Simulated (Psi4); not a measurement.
# UTPSS/6-311+G(d,p) run of SiHOF2 (SMILES O[Si](F)F)

Aim: the vertical doublet–quartet gap of SiHOF2 at UTPSS/6-311+G**, from 2 runs. 

The results are computed with Psi4 1.11.

1 further run of the same task is left out (set aside as unsound or not needed).

## Step 1: Starting point

SiHOF2 has 5 atoms, charge 0, and is taken as a doublet. As SMILES, `O[Si](F)F`. Geometry: relaxed at PBE0-D4/def2-TZVP. This is one conformer, not always the lowest.

Bond lengths: O1–Si2 1.627 Å, Si2–F3 1.584 Å, Si2–F4 1.592 Å, O1–H5 0.959 Å. Angles: O1–Si2–F3 105.6°, O1–Si2–F4 111.0°, F3–Si2–F4 107.4°, Si2–O1–H5 118.5°.

## Step 2: Energy and forces at UTPSS/6-311+G(d,p)

job.py reads:

```python
import psi4

psi4.set_memory('1600 MB')
psi4.set_num_threads(1)
psi4.core.set_output_file('psi4.out', False)

molecule = psi4.geometry("""
0 2
O      0.144800     1.087900    -0.214100
Si    -0.086900    -0.365800     0.478600
F      1.362100    -0.934000     0.772500
F     -0.797000    -1.371300    -0.531000
H     -0.623100     1.583200    -0.506000
units angstrom
symmetry c1
no_reorient
no_com
""")

psi4.set_options({
    'basis': '6-311+G**',
    'reference': 'uks',
    'puream': True,
    'e_convergence': 1e-09,
    'd_convergence': 1e-08,
    'scf_type': 'pk',
    'dft_radial_points': 99,
    'dft_spherical_points': 590,
    'maxiter': 200,
})

e = psi4.gradient('tpss')
print('gradient / Eh bohr^-1')
print(e.np.round(6))
```

On the command line:

```
python job.py
```

psi4.out:

```text
[...]
  Running in c1 symmetry.
[...]
  Nuclear repulsion =  177.109287461459019
[...]
  Multiplicity = 2
[...]
  Nalpha       = 21
  Nbeta        = 20
[...]
    Number of basis functions: 102
[...]
   @UKS iter   1:  -564.93175193568993   -1.39673e-01   9.87516e-03 DIIS/ADIIS
[...]
   @UKS iter  13:  -565.24973936786330   -1.59162e-12   3.35313e-09 DIIS
[...]
   @S^2 Observed:                7.514558297E-01
[...]
    Orbital Energies [Eh]
    ---------------------
    Alpha Occupied:
       1A    -65.760376     2A    -24.424706     3A    -24.423639
       4A    -18.927400     5A     -5.201077     6A     -3.577107
       7A     -3.576320     8A     -3.575401     9A     -1.152594
      10A     -1.134508    11A     -0.989466    12A     -0.561362
      13A     -0.495542    14A     -0.462353    15A     -0.432244
      16A     -0.414858    17A     -0.398356    18A     -0.386803
      19A     -0.370981    20A     -0.333849    21A     -0.225544
    Alpha Virtual:
      22A     -0.027820    23A     -0.002465    24A      0.007263
      25A      0.019359    26A      0.049495    27A      0.067513
[...]
  @UKS Final Energy:  -565.24973936786330
   => Energetics <=
    Nuclear Repulsion Energy =            177.1092874614590187
    One-Electron Energy =               -1136.5957889699539010
    Two-Electron Energy =                 445.2392661798680820
    DFT Exchange-Correlation Energy =     -51.0025040392364417
    Empirical Dispersion Energy =           0.0000000000000000
    VV10 Nonlocal Energy =                  0.0000000000000000
    Total Energy =                       -565.2497393678632989
[...]
 Multipole Moments:
 ------------------------------------------------------------------------------------
     Multipole            Electronic (a.u.)      Nuclear  (a.u.)        Total (a.u.)
 ------------------------------------------------------------------------------------
 L = 1.  Multiply by 2.5417464519 to convert [e a0] to [Debye]
 Dipole X            :         -9.0813405            8.3234877           -0.7578528
 Dipole Y            :         30.0936261          -29.4466573            0.6469688
 Dipole Z            :        -12.5128704           12.5763163            0.0634459
 Magnitude           :                                                    0.9984663
[...]
  -Total Gradient:
     Atom            X                  Y                   Z
    ------   -----------------  -----------------  -----------------
       1       -0.008152344035    -0.010395862166     0.004984789621
       2        0.013491726076    -0.007727175999    -0.019863701832
       3       -0.022439384948     0.008491845548    -0.004247666659
       4        0.010914977020     0.015687352903     0.015996480002
       5        0.006166659532    -0.006008485594     0.003162430526
[...]
```

Standard output:

```text
gradient / Eh bohr^-1
[[-0.008152 -0.010396  0.004985]
 [ 0.013492 -0.007727 -0.019864]
 [-0.022439  0.008492 -0.004248]
 [ 0.010915  0.015687  0.015996]
 [ 0.006167 -0.006008  0.003162]]
```

Run time: 44 s. Hardware: 1 thread of Intel Xeon Platinum 8559C (Emerald Rapids), shared host; peak memory 0.73 GiB.

## Step 3: The quartet: a single-point energy at UTPSS/6-311+G(d,p)

input.json reads:

```json
{
 "schema_name": "qcschema_input",
 "schema_version": 1,
 "molecule": {
  "schema_name": "qcschema_molecule",
  "schema_version": 2,
  "symbols": ["O", "Si", "F", "F", "H"],
  "geometry": [0.27363234, 2.05583305, -0.40459036, -0.1642172, -0.69126182, 0.90442292, 2.57399595, -1.7650042, 1.45981343, -1.50611172, -2.59138143, -1.00344457, -1.17748835, 2.9918144, -0.95620142],
  "molecular_charge": 0,
  "molecular_multiplicity": 4,
  "fix_symmetry": "c1",
  "fix_com": true,
  "fix_orientation": true
 },
 "driver": "energy",
 "model": {
  "method": "tpss",
  "basis": "6-311+G**"
 },
 "keywords": {
  "reference": "uks",
  "puream": true,
  "e_convergence": 1e-09,
  "d_convergence": 1e-08,
  "scf_type": "pk",
  "dft_radial_points": 99,
  "dft_spherical_points": 590,
  "maxiter": 200,
  "scf_properties": ["WIBERG_LOWDIN_INDICES", "MULLIKEN_CHARGES", "DIPOLE"]
 }
}
```

On the command line:

```
psi4 --qcschema input.json -n 1 --memory 1600MB
```

stdout:

```text
[...]
  Running in c1 symmetry.
[...]
  Nuclear repulsion =  177.109287805460980
[...]
  Multiplicity = 4
[...]
  Nalpha       = 22
  Nbeta        = 19
[...]
    Number of basis functions: 102
[...]
   @UKS iter   1:  -564.61510315120904    1.76981e-01   8.67573e-03 ADIIS/DIIS
[...]
   @UKS iter  17:  -564.94222087502021   -1.25056e-11   4.67823e-09 DIIS
[...]
   @S^2 Observed:                3.753426745E+00
[...]
    Orbital Energies [Eh]
    ---------------------
    Alpha Occupied:
       1A    -65.816369     2A    -24.490802     3A    -24.474928
       4A    -19.099112     5A     -5.258741     6A     -3.634612
       7A     -3.633683     8A     -3.633408     9A     -1.210617
      10A     -1.188752    11A     -1.142170    12A     -0.666319
      13A     -0.566150    14A     -0.542694    15A     -0.517936
      16A     -0.502209    17A     -0.473680    18A     -0.468563
      19A     -0.447203    20A     -0.435131    21A     -0.278786
      22A     -0.081003
    Alpha Virtual:
      23A     -0.045416    24A     -0.034957    25A     -0.001468
[...]
  @UKS Final Energy:  -564.94222087502021
   => Energetics <=
    Nuclear Repulsion Energy =            177.1092878054609798
    One-Electron Energy =               -1133.4406898479721804
    Two-Electron Energy =                 442.2638981497832447
    DFT Exchange-Correlation Energy =     -50.8747169822922984
    Empirical Dispersion Energy =           0.0000000000000000
    VV10 Nonlocal Energy =                  0.0000000000000000
    Total Energy =                       -564.9422208750202117
[...]
 Multipole Moments:
 ------------------------------------------------------------------------------------
     Multipole            Electronic (a.u.)      Nuclear  (a.u.)        Total (a.u.)
 ------------------------------------------------------------------------------------
 L = 1.  Multiply by 2.5417464519 to convert [e a0] to [Debye]
 Dipole X            :         -7.8043780            8.3234876            0.5191096
 Dipole Y            :         29.0681085          -29.4466573           -0.3785488
 Dipole Z            :        -12.0567085           12.5763163            0.5196078
 Magnitude           :                                                    0.8262967
[...]
  Mulliken Charges: (a.u.)
   Center  Symbol    Alpha    Beta     Spin     Total
       1     O     3.77914  3.55852  0.22062  0.66234
       2    SI     8.07322  6.04096  2.03226 -0.11418
       3     F     4.56826  4.58239 -0.01413 -0.15065
       4     F     4.54666  4.52590  0.02076 -0.07256
       5     H     1.03272  0.29223  0.74049 -0.32494
   Total alpha = 22.00000, Total beta = 19.00000, Total charge =  0.00000
  Wiberg Bond Indices using Orthogonal Lowdin Orbitals:
  Total Bond Index:
[...]
```

The result, in JSON:

```text
{
 "driver": "energy",
 "model": {
  "method": "tpss",
  "basis": "6-311+G**"
 },
 "success": true,
 "return_result": -564.9422208750202,
 "properties": {
  "calcinfo_nbasis": 102,
  "calcinfo_nmo": 102,
  "calcinfo_nalpha": 22,
  "calcinfo_nbeta": 19,
  "calcinfo_natom": 5,
  "nuclear_repulsion_energy": 177.10928780546098,
  "return_energy": -564.9422208750202,
  "scf_one_electron_energy": -1133.4406898479722,
  "scf_two_electron_energy": 442.26389814978324,
  "scf_xc_energy": -50.8747169822923,
  "scf_dipole_moment": [0.5191096086796794, -0.3785488393399774, 0.5196078179279127],
  "scf_total_energy": -564.9422208750202,
  "scf_iterations": 17
 }
}
```

Wall time 48 s (1 thread of Intel Xeon Platinum 8559C (Emerald Rapids), shared host); peak memory 0.73 GiB.

## Step 4: What came out

Level: UTPSS/6-311+G**.

| quantity | value |
| --- | --- |
| doublet: total energy | -565.24974 Eh |
| doublet: dipole moment | 2.54 D |
| doublet: HOMO energy (highest over α and β) | -6.14 eV |
| doublet: LUMO energy (lowest over α and β) | -4.03 eV |
| doublet: ⟨S²⟩ | 0.751 |
| doublet: largest force on an atom | 1.297 eV/Å |
| quartet: total energy | -564.94222 Eh |
| quartet: dipole moment | 2.10 D |
| quartet: HOMO energy (highest over α and β) | -2.20 eV |
| quartet: ⟨S²⟩ | 3.753 |
| vertical energy of the quartet above the doublet | 8.368 eV |

**Reading.** At this shape the quartet lies 8.37 eV (193 kcal/mol) above the doublet. The largest force (doublet) is 1.30 eV/Å: the shape isn't a stationary point for this species at this level.
